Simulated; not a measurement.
# A Se vacancy in zincblende ZnSe, 63 atoms, charge +2

Aim: the barrier for an atom's jump, from a relaxed start and a climbing-image band; single points by other levels frame it (PBEsol and HSE06).

Method: density functional theory, PAW datasets, plane waves.

**1. The starting cell**

63 atoms (32 Zn, 31 Se); a = 11.267 Å, b = 11.267 Å, c = 11.267 Å, α = 90.00°, β = 90.00°, γ = 90.00°. All atoms were shaken off their sites by about 0.02 Å along each axis. Defect site 1: (0.625, 0.625, 0.625).

The runs, in order: (2) PBEsol relaxation at the single k point (¼, ¼, ¼), on 1 × NVIDIA GB200 with 8 threads of Arm Neoverse-V2; (3) HSE06 single point at the single k point (¼, ¼, ¼), on 1 × NVIDIA GB200 with 8 threads of Arm Neoverse-V2; (4) PBEsol band at the single k point (¼, ¼, ¼), on 1 × NVIDIA GB200 with 8 threads of Arm Neoverse-V2; (5) HSE06 single point at the single k point (¼, ¼, ¼), on 1 × NVIDIA GB200 with 8 threads of Arm Neoverse-V2.

**2. Relaxing the atoms with PBEsol**

Input file in.yaml:

```yaml
crystal:
  lattice:
    - [11.266746, 0.000000, 0.000000]
    - [0.000000, 11.266746, 0.000000]
    - [0.000000, 0.000000, 11.266746]
  atoms:
    - { symbol: Zn, position: [0.000245, 0.997720, 0.999989] }
    - { symbol: Zn, position: [0.999016, 0.997173, 0.502419] }
    - { symbol: Zn, position: [0.001353, 0.501733, 0.997996] }
    - { symbol: Zn, position: [0.002253, 0.501282, 0.498425] }
    - { symbol: Zn, position: [0.500589, 0.997728, 0.999360] }
    - { symbol: Zn, position: [0.502715, 0.003705, 0.498928] }
    - { symbol: Zn, position: [0.497546, 0.502256, 0.996481] }
    - { symbol: Zn, position: [0.501787, 0.499187, 0.499902] }
    - { symbol: Zn, position: [0.249788, 0.248871, 0.000996] }
    - { symbol: Zn, position: [0.253377, 0.246769, 0.499054] }
    - { symbol: Zn, position: [0.250854, 0.751192, 0.001223] }
    - { symbol: Zn, position: [0.249896, 0.752135, 0.499404] }
    - { symbol: Zn, position: [0.750727, 0.249995, 0.998703] }
    - { symbol: Zn, position: [0.753380, 0.247448, 0.499122] }
    - { symbol: Zn, position: [0.748775, 0.749630, 0.001198] }
    - { symbol: Zn, position: [0.749417, 0.749662, 0.497794] }
    - { symbol: Zn, position: [0.248391, 0.000544, 0.248826] }
    - { symbol: Zn, position: [0.251031, 0.000191, 0.749614] }
    - { symbol: Zn, position: [0.248939, 0.500224, 0.248597] }
    - { symbol: Zn, position: [0.249026, 0.500685, 0.748192] }
    - { symbol: Zn, position: [0.752136, 0.000347, 0.249752] }
    - { symbol: Zn, position: [0.753023, 0.000489, 0.747546] }
    - { symbol: Zn, position: [0.750645, 0.497571, 0.250890] }
    - { symbol: Zn, position: [0.750741, 0.501117, 0.752314] }
    - { symbol: Zn, position: [0.999913, 0.250927, 0.249086] }
    - { symbol: Zn, position: [0.999899, 0.248971, 0.749722] }
    - { symbol: Zn, position: [0.000515, 0.747871, 0.252090] }
    - { symbol: Zn, position: [0.996494, 0.751824, 0.750440] }
    - { symbol: Zn, position: [0.500085, 0.247385, 0.249424] }
    - { symbol: Zn, position: [0.498985, 0.251004, 0.749642] }
    - { symbol: Zn, position: [0.498436, 0.753267, 0.251735] }
    - { symbol: Zn, position: [0.498012, 0.750658, 0.749311] }
    - { symbol: Se, position: [0.128451, 0.126584, 0.126544] }
    - { symbol: Se, position: [0.125756, 0.125054, 0.626453] }
    - { symbol: Se, position: [0.126073, 0.624551, 0.124988] }
    - { symbol: Se, position: [0.125203, 0.625462, 0.624512] }
    - { symbol: Se, position: [0.624072, 0.129042, 0.126322] }
    - { symbol: Se, position: [0.624378, 0.127745, 0.622858] }
    - { symbol: Se, position: [0.624437, 0.624033, 0.126506] }
    - { symbol: Se, position: [0.374087, 0.374574, 0.125802] }
    - { symbol: Se, position: [0.372721, 0.376886, 0.629627] }
    - { symbol: Se, position: [0.374197, 0.878497, 0.123638] }
    - { symbol: Se, position: [0.375553, 0.873189, 0.625751] }
    - { symbol: Se, position: [0.875333, 0.372916, 0.123751] }
    - { symbol: Se, position: [0.873829, 0.373372, 0.622419] }
    - { symbol: Se, position: [0.875071, 0.877037, 0.124285] }
    - { symbol: Se, position: [0.876263, 0.873673, 0.622549] }
    - { symbol: Se, position: [0.378764, 0.125602, 0.375607] }
    - { symbol: Se, position: [0.374293, 0.122581, 0.876990] }
    - { symbol: Se, position: [0.374718, 0.624511, 0.375001] }
    - { symbol: Se, position: [0.374066, 0.622232, 0.873417] }
    - { symbol: Se, position: [0.875620, 0.123227, 0.375092] }
    - { symbol: Se, position: [0.874712, 0.123685, 0.873751] }
    - { symbol: Se, position: [0.873520, 0.625306, 0.376917] }
    - { symbol: Se, position: [0.874800, 0.625659, 0.871070] }
    - { symbol: Se, position: [0.127882, 0.374236, 0.374812] }
    - { symbol: Se, position: [0.126257, 0.373997, 0.873083] }
    - { symbol: Se, position: [0.126477, 0.874867, 0.375166] }
    - { symbol: Se, position: [0.123041, 0.874201, 0.872938] }
    - { symbol: Se, position: [0.622918, 0.375670, 0.373987] }
    - { symbol: Se, position: [0.626496, 0.372105, 0.876700] }
    - { symbol: Se, position: [0.625611, 0.877816, 0.372449] }
    - { symbol: Se, position: [0.624726, 0.876341, 0.877080] }
  symmetry: { detect: false }
kpoints:
  mp_grid: { grid: [1, 1, 1], shift: [0.25, 0.25, 0.25] }
hamiltonian:
  xc: pbesol
total_charge: 2
scf:
  occupations: { method: fermi_dirac, width: 0.01 }
relax:
  f_tol: 0.03
  max_steps: 80
  escape_saddle: false
  adjacent_minimum: "off"
output:
  forces: true
  eigenvalues: true
  populations: true
  charged_corrections: { epsilon: 8.6 }
```

Started as:

```bash
$ dft run in.yaml --threads 8 --pin off --max-ram 118750MiB --runs-dir r --events-out ev --progress --plain --backend cuda --devices 0, --max-vram 170GiB
```

After this run come: Single point with HSE06; The band; HSE06 single point.

What does the calculation give? Wanted: for each run, top filled to lowest empty.

**Answer**, as computed:

```
                   level         time  top filled to lowest empty (eV)
      PBEsol, relaxation  4.9 s (GPU)                             2.35
                   HSE06   39 s (GPU)                             3.47
HSE06, at the band's top   40 s (GPU)                             3.23
```

| quantity | value |
| --- | --- |
| relaxation | 5 recorded steps, 1.81 eV gained |
| largest shift | 0.60 Å (Zn8) |
| barrier forwards, backwards | 1.64, 1.64 eV |
| jump | Se by 4.04 Å |
| band iterations | 14 |
| top less start by HSE06 | 1.64 eV |

Relaxation gains 1.81 eV, with shifts up to 0.60 Å (Zn8). The PBEsol barrier is 1.64 eV forwards and 1.64 eV back, about 63 times kT at 300 K, without charge corrections. The cell's size and k points aren't converged for it. The top is a first-order saddle. On the same two geometries HSE06 gives 1.64 eV. At the same k points, PBEsol gives a spacing 1.12 eV smaller than the 3.47 eV of HSE06. In a defect cell this spacing can involve defect levels, so it need not be the gap. No spin–orbit coupling is included; with elements this heavy it would shift the edges.
